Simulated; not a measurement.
# Na2C: one candidate of a structure search, part 3 of 3

Aim: relax a trial structure of Na2C and see where it ends.

DFT PBE, scalar-relativistic, plane waves, PAW.

## (5) Full relaxation

The end of the coarse run is the new start.

File input.yaml:

```yaml
crystal:
  lattice:
    - [4.0882429027, 3.93e-07, 0.0]
    - [-2.0441217917, 3.5405220141, 0.0]
    - [0.0, 0.0, 29.34583724]
  atoms:
    - { symbol: Na, position: [0.6666666667, 0.3333333333, 0.2556809608] }
    - { symbol: Na, position: [0.3333333333, 0.6666666667, 0.3236175564] }
    - { symbol: C, position: [0.0, 0.0, 0.2896492586], spin: 1.54 }
  periodic: [true, true, false]
basis:
  ecutwfc: 420
kpoints:
  mp_grid: { grid: [12, 12, 1] }
hamiltonian:
  xc: pbe
scf:
  occupations: { method: gaussian, width: 0.1 }
output:
  forces: true
  stress: true
  eigenvalues: true
  populations: true
  write_density: true
  write_potential: true
  elf: true
  volumetric_format: npy
magnetization:
  spin_polarized: true
relax:
  adjacent_minimum: "off"
  f_tol: 0.01
  max_steps: 80
  cell: { stress_2d_tol: 0.02 }
```

Started as:

```bash
$ dft run input.yaml --threads 1 --pin off --max-ram 2048MiB --backend cpu --events-out ev --progress --plain --runs-dir out
```

What it wrote, shortened:

```text
Warning: RAYON_NUM_THREADS=1 ignored (pool sized by the plan → 1); use --threads N
[...]
Pseudopotentials: kind: paw
Pseudopotential: Na, paw, valence charge 9, recommended cutoff 420 eV (normal), Na.paw
Pseudopotential: C, paw, valence charge 4, recommended cutoff 420 eV (normal), C.paw
Functional definition: PBE
[...]
Crystal: 3 atoms, lattice volume = 424.767 Å³
Basis set: ecut = 420 eV, 8259 PW (Γ), exchange–correlation on 60×60×400 points (8 copies of the dense FFT grid, shifted against one another)
[...]
WARN: The output density's exchange-correlation potential varies sharply where the density is thin. Do not read a vacuum level from v_tot or v_xc, or from such a field of the output density. On a cell that repeats whose density bears no net charge and no dipole along the vacuum's axis use [...]
    - [4.07267792965662, 3.915049093271114e-7, -6.1723358137869e-82]
    - [-2.036339303881507, 3.527042352762391, 1.2413267065156342e-81]
    - [-4.430568263057287e-81, 7.730823377456846e-81, 29.34583724]
  atoms:
    - { symbol: Na, position: [0.6666666666666666, 0.3333333333333333, 0.25490470431814216] }
    - { symbol: Na, position: [0.3333333333333333, 0.6666666666666666, 0.3243938128818578] }
    - { symbol: C, position: [1.3559862801669681e-34, -5.987424777037374e-35, 0.2896492586] }
--- Löwdin populations: 3 sites ---
  site symbol       q [e]    m [muB]
     0     Na      8.4178    -0.0404
     1     Na      8.4178    -0.0404
     2      C      5.0748     2.0544
  spilling = 0.004079 (of n_electrons = 22.000000)
```

Wall time 86 s (1 thread of Arm Neoverse V2, shared host); peak memory 0.69 GiB.

The steps of the relaxation:

```
step  energy from step 1 (eV/cell)  largest force component (eV/Å)  area (Å²)
   1                        0.0000                          0.0451     14.475
   2                       -0.0008                          0.0262     14.425
   3                       -0.0011                          0.0031     14.420
   4                       -0.0012                          0.0008     14.398
   5                       -0.0014                          0.0002     14.365
   6                       -0.0011                          0.0002     14.365
```

Step 1 is the start. The plane-wave basis is chosen anew at step 6, where the geometry repeats and the energy can jump.

```
                                                before           after
                                 a (Å)           4.088           4.073
                                 b (Å)           4.088           4.073
                                 γ (°)           120.0           120.0
                        area (Å²/atom)            4.82            4.79
thickness between outermost nuclei (Å)            1.99            2.04
                 shortest distance (Å)           2.562           2.563
                           layer group  p-3m1 (No. 72)  p-3m1 (No. 72)
```

By site:

```
atom  moment in the atom's sphere (μB)  Löwdin electrons
 Na1                              0.03              8.42
 Na2                              0.03              8.42
  C3                              1.41              5.07
```

Density in a lattice plane of the grid's cell (edges 4.07 and 29.35 Å, at 0.333 of the third edge), which holds Na.

Ten even steps from ' ' (0.00 e/Å³) to '@' (18.28 e/Å³):
```
            
            
            
            
            
            
            
            
            
            
            
            
            
            
        @@  
            
            
            
            
            
```
Columns run along the first of these edges and rows up along the second, over one cell in 6 and 20 even steps from the bottom left corner. Atoms in the plane (fractional): Na at (0.67, 0.25).

ELF in the same plane.

Ten even steps from '0' (0.00) to '9' (0.55):
```
000000
000000
000000
000000
000000
000000
000000
000000
000000
000000
000000
111111
101222
999202
181848
121000
000000
000000
000000
000000
```
Columns run along the first of these edges and rows up along the second, over one cell in 6 and 20 even steps from the bottom left corner. Atoms in the plane (fractional): Na at (0.67, 0.25).

Both are smooth fields of the valence electrons: close to the nuclei they are not physical.

Spin density (up less down) in a lattice plane of the grid's cell (edges 4.07 and 29.35 Å, at 0.333 of the third edge), which holds Na.

Ten even steps from '0' (0.00 e/Å³) to '9' (0.06 e/Å³):
```
000000
000000
000000
000000
000000
000000
000000
000000
000000
000000
000000
000000
010000
595101
232040
000000
000000
000000
000000
000000
```
Columns run along the first of these edges and rows up along the second, over one cell in 6 and 20 even steps from the bottom left corner. Atoms in the plane (fractional): Na at (0.67, 0.25).

The highest ELF values outside the cores: 0.87 in the shell around C, 0.8 Å from C.

## (6) Summary of results

What follows sums up all 3 parts. Changes of volume or cell count from the first structure of part 1.

```
                              quantity                                 value
symmetry at the end (tolerance 0.05 Å)            layer group p-3m1 (No. 72)
                          relaxed cell  a = 4.073 Å, b = 4.073 Å, γ = 120.0°
                                  area                          4.79 Å²/atom
    thickness between outermost nuclei                                2.04 Å
              energy over the elements                         +1.43 eV/atom
                       gap on the mesh                          none (metal)
                          total moment                          2.00 μB/cell
```

**Reading.** The layer group p-3m1 (No. 72) is kept, and the area per atom grows by 34.4 % from the first guess. With a positive formation energy it can't be a ground state. No finished test with a distortion of lower symmetry is shown, so the end may be a saddle point. Other magnetic orders were not searched.
